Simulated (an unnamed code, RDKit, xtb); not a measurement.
# Isomers of C3H9FSeSi, a sample narrowed down

Which of a sample of isomers of C3H9FSeSi is the most stable in the gas at 298.15 K, and what are its properties? The sample is small against all isomers, and the most stable one of this formula need not be in it.

Plan: many cheap relaxations first (GFN2-xTB), then density-functional screening, relaxation at B3LYP-D3(BJ)/def2-SVP, vibrations (at GFN2-xTB) and a final energy. The numbers are computed, not measured.

### Step 1. Candidates

Isomers were taken from a list of plausible structures; this is a sample, not all of them. That gives 8 candidates.

```
label                 SMILES     spin
 c057  C[C@H]([SeH])C[SiH2]F  singlet
 c105    CC(C)(F)[SiH2][SeH]  singlet
 c209  C[C@H]([SeH])[SiH2]CF  singlet
 c249    CC(C)([SeH])[SiH2]F  singlet
 c263         FCCC[Se][SiH3]  singlet
 c320       CC[Si@H](F)[Se]C  singlet
 c705   CC[C@H](F)[Se][SiH3]  singlet
 c970         C[Se]CC[SiH2]F  singlet
```

Candidates are built by distance geometry, with a force field where one applies, in up to four conformers (letters a to d).

### Step 2. Search with GFN2-xTB

All 27 starts are relaxed the same way. One of them, c209b (taken from a list of plausible isomers, embedded by distance geometry and UFF), in full:

File start.xyz:

```xyz
15
c209b
C     -1.302958    -0.597833    -1.131183
C     -0.376554     0.451070    -0.540972
C      2.285440     1.958342    -0.990567
F      3.253008     2.228041    -1.898906
Se    -1.299768     2.035051    -0.026358
Si     0.973404     0.851170    -1.780323
H     -0.771853    -1.526625    -1.385817
H     -2.130996    -0.815132    -0.363243
H     -1.827363    -0.187047    -2.042811
H      0.130396    -0.015809     0.349514
H     -1.743641     2.362645    -1.459869
H      1.688759    -0.429355    -2.220794
H      0.402290     1.501068    -2.965694
H      1.782214     2.954368    -0.695134
H      2.649059     1.478232    -0.096226
```

On the command line:

```bash
$ xtb start.xyz --gfn 2 --opt
```

What it wrote, shortened:

```text
* xtb version 6.7.1
[...]
          :  # basis functions                  45          :
[...]
          :  # electrons                        38          :
[...]
          :  Hamiltonian                  GFN2-xTB          :
[...]
          :  net charge                          0          :
          :  unpaired electrons                  0          :
[...]
   *** convergence criteria satisfied after 13 iterations ***
[...]
   *** GEOMETRY OPTIMIZATION CONVERGED AFTER 7 ITERATIONS ***
[...]
   *** convergence criteria satisfied after 3 iterations ***
[...]
         ::                     SUMMARY                     ::
         :::::::::::::::::::::::::::::::::::::::::::::::::::::
         :: total energy             -20.623277279309 Eh    ::
         :: gradient norm              0.000834491504 Eh/a0 ::
         :: HOMO-LUMO gap              3.682221383772 eV    ::
         ::.................................................::
         :: SCC energy               -20.795442554685 Eh    ::
         :: -> isotropic ES            0.033118763153 Eh    ::
         :: -> anisotropic ES          0.000435700780 Eh    ::
         :: -> anisotropic XC          0.000745007196 Eh    ::
         :: -> dispersion             -0.010602007896 Eh    ::
         :: repulsion energy           0.172165275376 Eh    ::
         :: add. restraining           0.000000000000 Eh    ::
         :: total charge              -0.000000000000 e     ::
         :::::::::::::::::::::::::::::::::::::::::::::::::::::
[...]
        19        2.0000           -0.3718851             -10.1195 (HOMO)
        20                         -0.2365660              -6.4373 (LUMO)
[...]
     #   Z          covCN         q      C6AA      α(0)
     1   6          3.794    -0.101    22.443     6.746
     2   6          3.732    -0.083    22.176     6.722
     3   6          3.503     0.001    22.131     6.973
     4   9          0.792    -0.275    12.033     4.098
     5  34          2.007    -0.286   245.547    27.305
     6  14          3.693     0.474    97.851    18.947
     7   1          0.925     0.034     2.533     2.489
     8   1          0.925     0.053     2.284     2.364
     9   1          0.925     0.035     2.519     2.482
    10   1          0.925     0.036     2.504     2.475
    11   1          0.924     0.131     1.527     1.933
    12   1          0.918    -0.060     4.349     3.262
    13   1          0.918    -0.054     4.197     3.204
    14   1          0.924     0.053     2.283     2.363
[...]
     #   Z sym  total        # sym  WBO       # sym  WBO       # sym  WBO
 ---------------------------------------------------------------------------
     1   6      3.995 --     2      1.034     9      0.987     7      0.981
                             8      0.980
     2   6      3.952 --     1      1.034     5      1.012    10      0.962
                             6      0.838
     3   6      3.861 --    15      0.979    14      0.976     4      0.945
                             6      0.863
     4   9      0.985 --     3      0.945
     5  34      2.111 --     2      1.012    11      0.969
     6  14      3.544 --    13      0.891    12      0.891     3      0.863
                             2      0.838
     7   1      0.999 --     1      0.981
     8   1      0.997 --     1      0.980
     9   1      0.999 --     1      0.987
[...]
molecular dipole:
                 x           y           z       tot (Debye)
 q only:       -0.445      -0.782      -0.469
   full:       -0.393      -0.874      -0.170       2.473
molecular quadrupole (traceless):
[...]
          | TOTAL ENERGY              -20.623277279309 Eh   |
          | GRADIENT NORM               0.000834491504 Eh/α |
          | HOMO-LUMO GAP               3.682221383772 eV   |
           -------------------------------------------------
[...]
```

### Step 3. The minima found

27 of the 27 relaxations converged. 27 distinct structures remain, the lowest 22 here:

```
label  start           SMILES after     spin  energy (kcal/mol)
c320c  drawn       CC[Si@H](F)[Se]C  singlet                0.0
c320b  drawn       CC[Si@H](F)[Se]C  singlet                1.1
c320a  drawn       CC[Si@H](F)[Se]C  singlet                1.1
c320d  drawn       CC[Si@H](F)[Se]C  singlet                1.2
c057d  drawn  C[C@H]([SeH])C[SiH2]F  singlet               12.4
c057a  drawn  C[C@H]([SeH])C[SiH2]F  singlet               13.0
c057b  drawn  C[C@H]([SeH])C[SiH2]F  singlet               13.8
c057c  drawn  C[C@H]([SeH])C[SiH2]F  singlet               13.9
c249a  drawn    CC(C)([SeH])[SiH2]F  singlet               14.0
c970d  drawn         C[Se]CC[SiH2]F  singlet               15.6
c970b  drawn         C[Se]CC[SiH2]F  singlet               16.3
c970c  drawn         C[Se]CC[SiH2]F  singlet               16.4
c970a  drawn         C[Se]CC[SiH2]F  singlet               16.8
c705c  drawn   CC[C@H](F)[Se][SiH3]  singlet               30.3
c705a  drawn   CC[C@H](F)[Se][SiH3]  singlet               30.4
c105b  drawn    CC(C)(F)[SiH2][SeH]  singlet               32.1
c705b  drawn   CC[C@H](F)[Se][SiH3]  singlet               32.2
c705d  drawn   CC[C@H](F)[Se][SiH3]  singlet               32.6
c105a  drawn    CC(C)(F)[SiH2][SeH]  singlet               32.7
c263d  drawn         FCCC[Se][SiH3]  singlet               32.8
c263b  drawn         FCCC[Se][SiH3]  singlet               33.0
c263a  drawn         FCCC[Se][SiH3]  singlet               33.3
```

### Step 4. Single points on the low minima

A choice of the minima (the low ones first, few conformers of a pattern, up to a cap) and the lowest that fell apart get a single point at r2SCAN-D4/def2-SVP on the tight-binding geometry, and one at HF/STO-3G for comparison. The lowest singlets are also tried as triplets at the same geometry (label ending in t). Within 30 kcal/mol but not screened, among others: c320a, c320d, c057b, c057c, c970c, c970a. The first, c320c:

File input.yaml:

```yaml
crystal:
  periodic: [false, false, false]
  atoms:
    - {symbol: C, position_ang: [-0.817524, 1.032775, 3.270213]}
    - {symbol: C, position_ang: [-1.270782, -0.030328, 2.277964]}
    - {symbol: C, position_ang: [0.096691, -1.161186, -2.225087]}
    - {symbol: F, position_ang: [-0.403156, 1.307298, -0.094227]}
    - {symbol: Se, position_ang: [-0.848524, -1.773101, -0.623535]}
    - {symbol: Si, position_ang: [-0.190494, -0.070182, 0.725513]}
    - {symbol: H, position_ang: [-1.471202, 1.051084, 4.140279]}
    - {symbol: H, position_ang: [-0.834442, 2.017390, 2.809364]}
    - {symbol: H, position_ang: [0.196330, 0.834955, 3.610182]}
    - {symbol: H, position_ang: [-1.259642, -1.008850, 2.759374]}
    - {symbol: H, position_ang: [-2.307079, 0.162796, 1.992278]}
    - {symbol: H, position_ang: [1.251203, -0.067133, 0.940053]}
    - {symbol: H, position_ang: [-0.195128, -1.810769, -3.044549]}
    - {symbol: H, position_ang: [1.168177, -1.228600, -2.057407]}
    - {symbol: H, position_ang: [-0.193340, -0.136476, -2.436290]}
basis:
  gaussian: {orbitals: def2-SVP}
hamiltonian: {xc: {name: r2SCAN}, dispersion: d4}
scf: {lower_state_search: off}
```

On the command line:

```bash
$ dft run input.yaml --threads 4 --pin off --max-ram 7830MiB --events-out events.jsonl --progress --plain --runs-dir runs
```

What it wrote, shortened:

```text
Warning: RAYON_NUM_THREADS=4 ignored (pool sized by the plan → 4); use --threads N
Functional definition: r2SCAN
  name "r2SCAN"
[...]
1686 factors; their error is unknown
[...]
mean field -79185.58146108 eV, -2910.0164447797 hartree, gradient 4.2e-6 eV, S^2 0.000000; 0 other end points of the search recorded, 0 dependent functions left out
reference -79185.58147262 eV, -2910.0164452038 hartree; 42, 42 occupied and 109, 109 virtual orbitals, 1686 factors
Total energy: -79185.67187639 eV, -2910.0197674812 hartree
Checks for a lower state left out: stability, starts, cluster_reference, orbital_swaps, neighbouring_geometries, increment
```

It took 1.9 s on 4 threads of Arm Neoverse V2, shared host; peak memory 0.21 GiB.

Relative energies in kcal/mol, each column from its lowest structure that stays in one piece:

```
 label                 SMILES     spin  GFN2-xTB  HF/STO-3G  r2SCAN-D4/def2-SVP
 c320c       CC[Si@H](F)[Se]C  singlet       0.0        0.0                 0.0
 c320b       CC[Si@H](F)[Se]C  singlet       1.1        1.1                 2.0
 c057d  C[C@H]([SeH])C[SiH2]F  singlet      12.4       31.3                23.9
 c249a    CC(C)([SeH])[SiH2]F  singlet      14.0       33.8                24.6
 c057a  C[C@H]([SeH])C[SiH2]F  singlet      13.0       32.7                24.8
 c970d         C[Se]CC[SiH2]F  singlet      15.6       27.4                25.5
 c970b         C[Se]CC[SiH2]F  singlet      16.3       26.6                27.5
c320ct       CC[Si@H](F)[Se]C  triplet         –          –               110.5
c057dt  C[C@H]([SeH])C[SiH2]F  triplet         –          –               125.9
```

### Step 5. Third filter: density-functional geometries

3 candidates are relaxed at B3LYP-D3(BJ)/def2-SVP (chosen among the lowest in one piece, one conformer a pattern). The first, c320c:

input.yaml, as its differences from that of step 4:

```diff
@@ -19,4 +19,10 @@
 basis:
-  gaussian: {orbitals: def2-SVP}
-hamiltonian: {xc: {name: r2SCAN}, dispersion: d4}
-scf: {lower_state_search: off}
+  gaussian:
+    orbitals: def2-SVP
+relax:
+  f_tol: 0.006
+scf:
+  lower_state_search: "off"
+hamiltonian:
+  xc: {name: B3LYP}
+  dispersion: d3bj
```

On the command line:

```bash
$ dft run input.yaml --threads 4 --pin off --max-ram 7830MiB --events-out events.jsonl --progress --plain --runs-dir runs
```

What it wrote, shortened:

```text
Warning: RAYON_NUM_THREADS=4 ignored (pool sized by the plan → 4); use --threads N
[...]
Functional definition: B3LYP
  name "B3LYP"
[...]
1622 factors; integrals over basis functions are off by at most 6.2e-4 eV
[...]
mean field -79191.16225627 eV, -2910.2215352201 hartree, gradient 3.5e-6 eV, S^2 0.000000; 0 other end points of the search recorded, 0 dependent functions left out
[...]
reference -79191.16254134 eV, -2910.2215456962 hartree; 42, 42 occupied and 109, 109 virtual orbitals, 1622 factors
relax step   1: F+E_penalty+E_count = -79191.81910790 eV  Δ(F+E_penalty+E_count) = +0.000e0 eV  max|allowed force component| = 7.531e-1 eV/Å  Δτ_max = 0.0000 Å  (15 SCF iters, accepted)
[...]
relax step   4: F+E_penalty+E_count = -79191.90364247 eV  Δ(F+E_penalty+E_count) = -2.284e-3 eV  max|allowed force component| = 5.279e-2 eV/Å  Δτ_max = 0.0182 Å  (20 SCF iters, accepted)
[...]
Atom 6 at    -1.388964     0.966888     4.223945 Å, force    -0.000131     0.000013    -0.000502 eV/Å
Atom 7 at    -0.993588     2.041648     2.861610 Å, force    -0.000023    -0.000465     0.000947 eV/Å
Atom 8 at     0.251814     0.974443     3.542132 Å, force    -0.001205     0.000070    -0.000210 eV/Å
Atom 9 at    -1.049876    -1.062407     2.718875 Å, force     0.000466     0.000077    -0.000189 eV/Å
Atom 10 at    -2.307379    -0.004627     2.075740 Å, force     0.000675     0.000064     0.000904 eV/Å
Atom 11 at     1.157384    -0.148684     0.787090 Å, force    -0.000347    -0.000469     0.000068 eV/Å
Atom 12 at    -0.118792    -1.900371    -3.029659 Å, force    -0.000440     0.000579     0.000677 eV/Å
Atom 13 at     1.158642    -1.438684    -1.857182 Å, force    -0.000658     0.000153     0.000136 eV/Å
Atom 14 at     0.091908    -0.176121    -2.580008 Å, force     0.000013    -0.001701     0.000611 eV/Å
Dipole moment:     0.141648    -0.155141     0.110352 e Å
Checks for a lower state left out: stability, starts, cluster_reference, orbital_swaps, neighbouring_geometries, increment
```

Wall time 32 s (4 threads of Arm Neoverse V2, shared host); peak memory 0.42 GiB.

Energy change by step (eV): 0.0000, -0.0709, -0.0823, -0.0845, -0.0867, -0.0893, -0.0908, -0.0930, -0.0938, -0.0945, -0.0947, -0.0948, -0.0949, -0.0949, -0.0949.

After the run. Bond lengths: C1–C2 1.536 Å, C3–Se5 1.981 Å, C2–Si6 1.872 Å, F4–Si6 1.639 Å, Se5–Si6 2.272 Å, C1–H7 1.102 Å, C1–H8 1.101 Å, C1–H9 1.102 Å, C2–H10 1.104 Å, C2–H11 1.104 Å, Si6–H12 1.489 Å, C3–H13 1.097 Å, C3–H14 1.098 Å, C3–H15 1.097 Å. Some angles: C1–C2–Si6 113.4°, C3–Se5–Si6 96.3°, C2–Si6–F4 108.4°, C2–Si6–Se5 109.3°, F4–Si6–Se5 110.5°, C1–C2–H10 111.0°, C1–C2–H11 110.6°, Si6–C2–H10 107.8°, Si6–C2–H11 107.7°, C2–C1–H7 111.4°.

### Step 6. The relaxed candidates

```
label     spin  r2SCAN-D4/def2-SVP (kcal/mol)  B3LYP-D3(BJ)/def2-SVP, relaxed (kcal/mol)  time
c320c  singlet                            0.0                                        0.0  32 s
c057d  singlet                           23.9                                       22.2  32 s
c249a  singlet                           24.6                                       23.4  16 s
```

c320c: Bond lengths: C1–C2 1.536 Å, C3–Se5 1.981 Å, C2–Si6 1.872 Å, F4–Si6 1.639 Å, Se5–Si6 2.272 Å, C1–H7 1.102 Å, C1–H8 1.101 Å, C1–H9 1.102 Å, C2–H10 1.104 Å, C2–H11 1.104 Å, Si6–H12 1.489 Å, C3–H13 1.097 Å, C3–H14 1.098 Å, C3–H15 1.097 Å. Some angles: C1–C2–Si6 113.4°, C3–Se5–Si6 96.3°, C2–Si6–F4 108.4°, C2–Si6–Se5 109.3°, F4–Si6–Se5 110.5°, C1–C2–H10 111.0°, C1–C2–H11 110.6°, Si6–C2–H10 107.8°, Si6–C2–H11 107.7°, C2–C1–H7 111.4°.

c057d: Bond lengths: C1–C2 1.527 Å, C2–C3 1.532 Å, C2–Se5 1.998 Å, C3–Si6 1.879 Å, F4–Si6 1.637 Å, C1–H7 1.099 Å, C1–H8 1.102 Å, C1–H9 1.102 Å, C2–H10 1.103 Å, Se5–H11 1.477 Å, C3–H12 1.105 Å, C3–H13 1.104 Å, Si6–H14 1.489 Å, Si6–H15 1.488 Å. Some angles: C1–C2–C3 113.3°, C1–C2–Se5 111.2°, C3–C2–Se5 111.7°, C2–C3–Si6 115.8°, C3–Si6–F4 110.5°, C1–C2–H10 109.5°, C3–C2–H10 109.4°, Se5–C2–H10 101.0°, C2–C1–H7 111.3°, C2–C1–H8 110.6°.

c249a: Bond lengths: C1–C2 1.534 Å, C2–C3 1.534 Å, C2–Se5 2.006 Å, C2–Si6 1.894 Å, F4–Si6 1.635 Å, C1–H7 1.103 Å, C1–H8 1.104 Å, C1–H9 1.100 Å, C3–H10 1.100 Å, C3–H11 1.104 Å, C3–H12 1.103 Å, Se5–H13 1.478 Å, Si6–H14 1.486 Å, Si6–H15 1.486 Å. Some angles: C1–C2–C3 111.3°, C1–C2–Se5 110.2°, C1–C2–Si6 109.7°, C3–C2–Se5 110.2°, C3–C2–Si6 109.7°, Se5–C2–Si6 105.5°, C2–Si6–F4 106.2°, C2–C1–H7 110.8°, C2–C1–H8 110.1°, C2–C1–H9 112.0°.

### Step 7. Are they minima? Harmonic frequencies

The lowest few in one piece go on as finalists. In this search the thermal terms come from GFN2-xTB at its own nearest minimum. The first, c320c:

File start.xyz:

```xyz
15
c320c
C     -0.818083     1.040234     3.284735
C     -1.225949    -0.059052     2.292366
C      0.147824    -1.210452    -2.218998
F     -0.491087     1.553009     0.058470
Se    -1.178554    -1.494945    -0.775613
Si    -0.314213     0.038794     0.660622
H     -1.388964     0.966888     4.223945
H     -0.993588     2.041648     2.861610
H      0.251814     0.974443     3.542132
H     -1.049876    -1.062407     2.718875
H     -2.307379    -0.004627     2.075740
H      1.157384    -0.148684     0.787090
H     -0.118792    -1.900371    -3.029659
H      1.158642    -1.438684    -1.857182
H      0.091908    -0.176121    -2.580008
```

On the command line:

```bash
$ xtb start.xyz --gfn 2 --ohess tight
```

What it wrote, shortened:

```text
* xtb version 6.7.1
[...]
          :  # basis functions                  45          :
[...]
          :  # electrons                        38          :
[...]
          :  Hamiltonian                  GFN2-xTB          :
[...]
          :  net charge                          0          :
          :  unpaired electrons                  0          :
[...]
   *** convergence criteria satisfied after 14 iterations ***
[...]
   *** GEOMETRY OPTIMIZATION CONVERGED AFTER 19 ITERATIONS ***
[...]
   *** convergence criteria satisfied after 3 iterations ***
[...]
         ::                     SUMMARY                     ::
         :::::::::::::::::::::::::::::::::::::::::::::::::::::
         :: total energy             -20.726931722407 Eh    ::
         :: gradient norm              0.000209702169 Eh/a0 ::
         :: HOMO-LUMO gap              4.196653332103 eV    ::
         ::.................................................::
         :: SCC energy               -20.921462260405 Eh    ::
         :: -> isotropic ES            0.033358073830 Eh    ::
         :: -> anisotropic ES          0.002210428465 Eh    ::
         :: -> anisotropic XC          0.004191288464 Eh    ::
         :: -> dispersion             -0.009843103104 Eh    ::
         :: repulsion energy           0.194530537998 Eh    ::
         :: add. restraining           0.000000000000 Eh    ::
         :: total charge              -0.000000000000 e     ::
         :::::::::::::::::::::::::::::::::::::::::::::::::::::
[...]
        19        2.0000           -0.3708093             -10.0902 (HOMO)
        20                         -0.2165849              -5.8936 (LUMO)
[...]
molecular dipole:
                 x           y           z       tot (Debye)
 q only:        0.523       0.117       0.277
   full:        0.564       0.334       0.348       1.886
molecular quadrupole (traceless):
[...]
          | TOTAL ENERGY              -20.726931722428 Eh   |
          | TOTAL ENTHALPY            -20.602669363756 Eh   |
          | TOTAL FREE ENERGY         -20.650260345205 Eh   |
          | GRADIENT NORM               0.000209821492 Eh/α |
[...]
```

### Step 8. Zero-point energy and free-energy terms

As xtb prints them, at 298.15 K, with its own treatment of low modes:

```
label                 SMILES     spin  lowest mode (cm⁻¹)  zero-point (kcal/mol)  G − E (kcal/mol)
c320c       CC[Si@H](F)[Se]C  singlet                  36                   71.0              48.1
c057d  C[C@H]([SeH])C[SiH2]F  singlet                  38                   67.8              45.6
c249a    CC(C)([SeH])[SiH2]F  singlet                  53                   67.5              45.5
```

### Step 9. Energies at the top level

Each finalist gets a single point at CCSD(T)/def2-SVP + MP2/def2-TZVPP - MP2/def2-SVP.

c320c, CCSD(T)/def2-SVP:

File input.yaml:

```yaml
basis:
  gaussian: {orbitals: def2-SVP}
crystal:
  periodic: [false, false, false]
  atoms:
    - {symbol: C, position_ang: [-0.818083, 1.040234, 3.284735]}
    - {symbol: C, position_ang: [-1.225949, -0.059052, 2.292366]}
    - {symbol: C, position_ang: [0.147824, -1.210452, -2.218998]}
    - {symbol: F, position_ang: [-0.491087, 1.553009, 0.058470]}
    - {symbol: Se, position_ang: [-1.178554, -1.494945, -0.775613]}
    - {symbol: Si, position_ang: [-0.314213, 0.038794, 0.660622]}
    - {symbol: H, position_ang: [-1.388964, 0.966888, 4.223945]}
    - {symbol: H, position_ang: [-0.993588, 2.041648, 2.861610]}
    - {symbol: H, position_ang: [0.251814, 0.974443, 3.542132]}
    - {symbol: H, position_ang: [-1.049876, -1.062407, 2.718875]}
    - {symbol: H, position_ang: [-2.307379, -0.004627, 2.075740]}
    - {symbol: H, position_ang: [1.157384, -0.148684, 0.787090]}
    - {symbol: H, position_ang: [-0.118792, -1.900371, -3.029659]}
    - {symbol: H, position_ang: [1.158642, -1.438684, -1.857182]}
    - {symbol: H, position_ang: [0.091908, -0.176121, -2.580008]}
correlation: {method: ccsd_t, frozen_orbitals: {F: 1, Se: 9, H: 0, C: 1, Si: 5}}
```

On the command line:

```bash
$ dft run input.yaml --threads 4 --pin off --max-ram 7830MiB --events-out events.jsonl --progress --plain --runs-dir runs
```

What it wrote, shortened:

```text
Warning: RAYON_NUM_THREADS=4 ignored (pool sized by the plan → 4); use --threads N
Functional definition: HF
  name "HF"
[...]
1508 factors; integrals over basis functions are off by at most 1.6e-3 eV
[...]
mean field -79092.62550197 eV, -2906.6003762903 hartree, gradient 8.0e-7 eV, S^2 0.000000; 0 other end points of the search recorded, 0 dependent functions left out
18 core orbitals not correlated: weight in the atoms' cores, before any rotation towards them, 1.000 or more for the frozen orbitals, at most 0.000 for the correlated occupied ones
reference -79092.62550197 eV, -2906.6003762903 hartree; 24, 24 occupied and 109, 109 virtual orbitals, 1508 factors
second order -25.89172113 eV of doubles, -0.00000000 eV of singles
cycle   1  -26.72819242 eV  change   -8.4e-1 eV  update   1.1e-1
[...]
cycle   8  -27.51093968 eV  change    3.3e-5 eV  update   5.1e-5
perturbative correction -0.72467188 eV, -0.0266312004 hartree
Total energy: -79120.86111353 eV, -2907.6380158762 hartree
```

It took 31 s on 4 threads of Arm Neoverse V2, shared host; peak memory 1.4 GiB.

(Part 1 of 2 ends here.)
